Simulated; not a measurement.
# InSb (buck sheet): nanoribbons, part 3 of 4

This session works out how edge energy and gap follow a ribbon's edge and width, starting from InSb (buck sheet); the parent structure is relaxed first.

DFT PBE, scalar-relativistic, plane waves, PAW. The steps go on from the part before.

## 4. The relaxation

File input.yaml:

```yaml
crystal:
  lattice:
    - [4.6766295497, 0.0, 0.0]
    - [-2.3383147748, 4.0500799941, 0.0]
    - [0.0, 0.0, 24.96221608]
  atoms:
    - { symbol: In, position: [0.3333333333, 0.6666666667, 0.356853973] }
    - { symbol: Sb, position: [0.6666666667, 0.3333333333, 0.3875153562] }
  periodic: [true, true, false]
basis:
  ecutwfc: 420
kpoints:
  mp_grid: { grid: [6, 6, 1] }
hamiltonian:
  xc: pbe
scf:
  occupations: { method: gaussian, width: 0.02 }
output:
  forces: true
  stress: true
  eigenvalues: true
  write_density: true
  write_potential: true
  elf: true
  volumetric_format: npy
relax:
  adjacent_minimum: "off"
  f_tol: 0.005
  max_steps: 80
  cell: { stress_2d_tol: 0.02 }
```

Command:

```bash
> dft run input.yaml --threads 4 --pin off --max-ram 11264MiB --backend cpu --events-out ev --progress --plain --runs-dir out
```

Standard output, cut to the lines that bear on the results:

```text
Warning: RAYON_NUM_THREADS=4 ignored (pool sized by the plan → 4); use --threads N
[...]
Pseudopotentials: kind: paw
Pseudopotential: In, paw, valence charge 13, recommended cutoff 420 eV (normal), In.paw
Pseudopotential: Sb, paw, valence charge 15, recommended cutoff 420 eV (normal), Sb.paw
Functional definition: PBE
[...]
Crystal: 2 atoms, lattice volume = 472.802 Å³
[...]
  F+E_penalty+E_count = -12081.82118127 eV   max|allowed force component| = 1.599e-3 eV/Å   (the final SCF, on the basis selected at the relaxed cell)
  cell:  # Å, volume = 472.8024 Å³
    - [4.676629549683153, -2.886742149456342e-11, 0.0]
    - [-2.3383147748165767, 4.050079994129024, 0.0]
    - [0.0, 0.0, 24.96221608]
  atoms:
    - { symbol: In, position: [0.33333333333333326, 0.6666666666666666, 0.35685397300000005] }
    - { symbol: Sb, position: [0.6666666666666666, 0.3333333333333333, 0.3875153562] }
```

Run time: 5.6 s. Hardware: 4 threads of Arm Neoverse V1, shared host; peak memory 0.69 GiB.

Step by step:

```csv
step,E - E(step 1) (eV/cell),largest force component (eV/Å),pressure (GPa),volume (Å³)
1,0.0000,0.0016,n/a,472.80
2,0.0000,0.0016,n/a,472.80
```

Step 1 is the start. Step 2 repeats the geometry before it on a plane-wave basis chosen anew for that cell, so its energy need not be comparable with the rows above.

|  | before | after | change |
| --- | --- | --- | --- |
| a (Å) | 4.677 | 4.677 | 0.0 % |
| b (Å) | 4.677 | 4.677 | 0.0 % |
| shortest distance (Å) | 2.806 | 2.806 | 0.0 % |
| space group (0.01 Å) | P3m1 | P3m1 | same |

The run keeps the 6 symmetry operations of the start, so it could not have lowered the symmetry.

Density in a lattice plane of the grid's cell (edges 4.68 and 24.96 Å, at 0.333 of the third edge), which holds Sb.

Ten even steps from '0' (0.00 e/Å³) to '9' (12.92 e/Å³):
```
000000
000000
000000
000000
000000
000000
000000
000000
000000
000000
000000
000090
000000
000000
000000
000000
000000
000000
000000
000000
```
Columns run along the first of these edges and rows up along the second, over one cell in 6 and 20 even steps from the bottom left corner. Atoms in the plane (fractional): Sb at (0.67, 0.39).

ELF in the same plane.

Values, 12 rows by 6 columns:
```
0.00 0.00 0.00 0.00 0.00 0.00
0.00 0.00 0.00 0.00 0.00 0.00
0.00 0.00 0.00 0.00 0.00 0.00
0.00 0.00 0.00 0.00 0.00 0.00
0.00 0.00 0.00 0.00 0.00 0.00
0.02 0.00 0.02 0.19 0.30 0.19
0.48 0.09 0.48 0.48 0.28 0.48
0.42 0.32 0.42 0.58 0.49 0.58
0.02 0.02 0.02 0.04 0.07 0.04
0.00 0.00 0.00 0.00 0.00 0.00
0.00 0.00 0.00 0.00 0.00 0.00
0.00 0.00 0.00 0.00 0.00 0.00
```
Columns run along the first of these edges and rows up along the second, over one cell in 6 and 12 even steps from the bottom left corner. Atoms in the plane (fractional): Sb at (0.67, 0.39).

Both are smooth fields of the valence electrons: close to the nuclei they are not physical.

The highest ELF values outside the cores: 0.80 beside Sb, off the lines to its neighbours, 1.5 Å from Sb; 0.65 on the Sb–In line, 1.4 Å from Sb.

## 5. Next: the armchair ribbon, N = 5 with H caps

The ribbon is cut from the relaxed sheet, periodic along c; N counts formula units a period. The edge energy is the mean of both edges over the sheet, -6040.9106 eV an atom. Each H cap counts from half an H2 molecule (-15.872 eV in a separate run).

The cell holds 5 In, 5 Sb, 4 H: a = 21.300 Å, b = 10.100 Å, c = 8.100 Å, α = 90.00°, β = 90.00°, γ = 90.00°.

## 6. Relaxation

Pressure and volume refer to the whole cell with its vacuum; only the period along c may change.

File input.yaml:

```yaml
crystal:
  lattice:
    - [21.3, 0.0, 0.0]
    - [0.0, 10.1, 0.0]
    - [0.0, 0.0, 8.1001599882]
  atoms:
    - { symbol: In, position: [0.7195600728, 0.4621100954, 0.3333333333] }
    - { symbol: In, position: [0.5, 0.4621100954, 0.3333333333] }
    - { symbol: In, position: [0.6097800364, 0.4621100954, 0.8333333333] }
    - { symbol: In, position: [0.2804399272, 0.4621100954, 0.3333333333] }
    - { symbol: In, position: [0.3902199636, 0.4621100954, 0.8333333333] }
    - { symbol: Sb, position: [0.6097800364, 0.5378899046, 0.1666666667] }
    - { symbol: Sb, position: [0.7195600728, 0.5378899046, 0.6666666667] }
    - { symbol: Sb, position: [0.3902199636, 0.5378899046, 0.1666666667] }
    - { symbol: Sb, position: [0.5, 0.5378899046, 0.6666666667] }
    - { symbol: Sb, position: [0.2804399272, 0.5378899046, 0.6666666667] }
    - { symbol: H, position: [0.7876240502, 0.5090938221, 0.2299994612] }
    - { symbol: H, position: [0.2123759498, 0.5090938221, 0.2299994612] }
    - { symbol: H, position: [0.7864505334, 0.4917162422, 0.7682189204] }
    - { symbol: H, position: [0.2135494666, 0.4917162422, 0.7682189204] }
basis:
  ecutwfc: 420
kpoints:
  mp_grid: { grid: [1, 1, 4] }
hamiltonian:
  xc: pbe
scf:
  occupations: { method: gaussian, width: 0.05 }
output:
  forces: true
  stress: true
  eigenvalues: true
  populations: true
  write_density: true
  write_potential: true
  elf: true
  volumetric_format: npy
relax:
  adjacent_minimum: "off"
  f_tol: 0.02
  max_steps: 45
  cell: { fix: [a, b, alpha, beta, gamma], stress_tol: 0.03 }
```

Command:

```bash
> dft run input.yaml --threads 4 --pin off --max-ram 11264MiB --backend cpu --events-out ev --progress --plain --runs-dir out
```

Standard output, cut to the lines that bear on the results:

```text
Warning: RAYON_NUM_THREADS=4 ignored (pool sized by the plan → 4); use --threads N
[...]
Pseudopotentials: kind: paw
Pseudopotential: In, paw, valence charge 13, recommended cutoff 420 eV (normal), In.paw
Pseudopotential: Sb, paw, valence charge 15, recommended cutoff 420 eV (normal), Sb.paw
Pseudopotential: H, paw, valence charge 1, recommended cutoff 420 eV (normal), H.paw
Functional definition: PBE
[...]
Crystal: 14 atoms, lattice volume = 1742.587 Å³
[...]
relax step  23: F+E_penalty+E_count = -60471.48148864 eV  Δ(F+E_penalty+E_count) = -1.018e-2 eV  max|allowed force component| = 3.203e-2 eV/Å  Δτ_max = 0.0960 Å  P = -0.021 GPa  Ω = 1670.356 Å³  energy of the carried Pulay correction = +4.875e-3 eV  fix = [a, b, alpha, beta, gamma]  [...]
relax step  24: F+E_penalty+E_count = -60471.48507511 eV  Δ(F+E_penalty+E_count) = -3.586e-3 eV  max|allowed force component| = 7.821e-2 eV/Å  Δτ_max = 0.0963 Å  P = -0.025 GPa  Ω = 1666.755 Å³  energy of the carried Pulay correction = +5.124e-3 eV  fix = [a, b, alpha, beta, gamma]  [...]
```

(Part 3 of 4 ends here.)
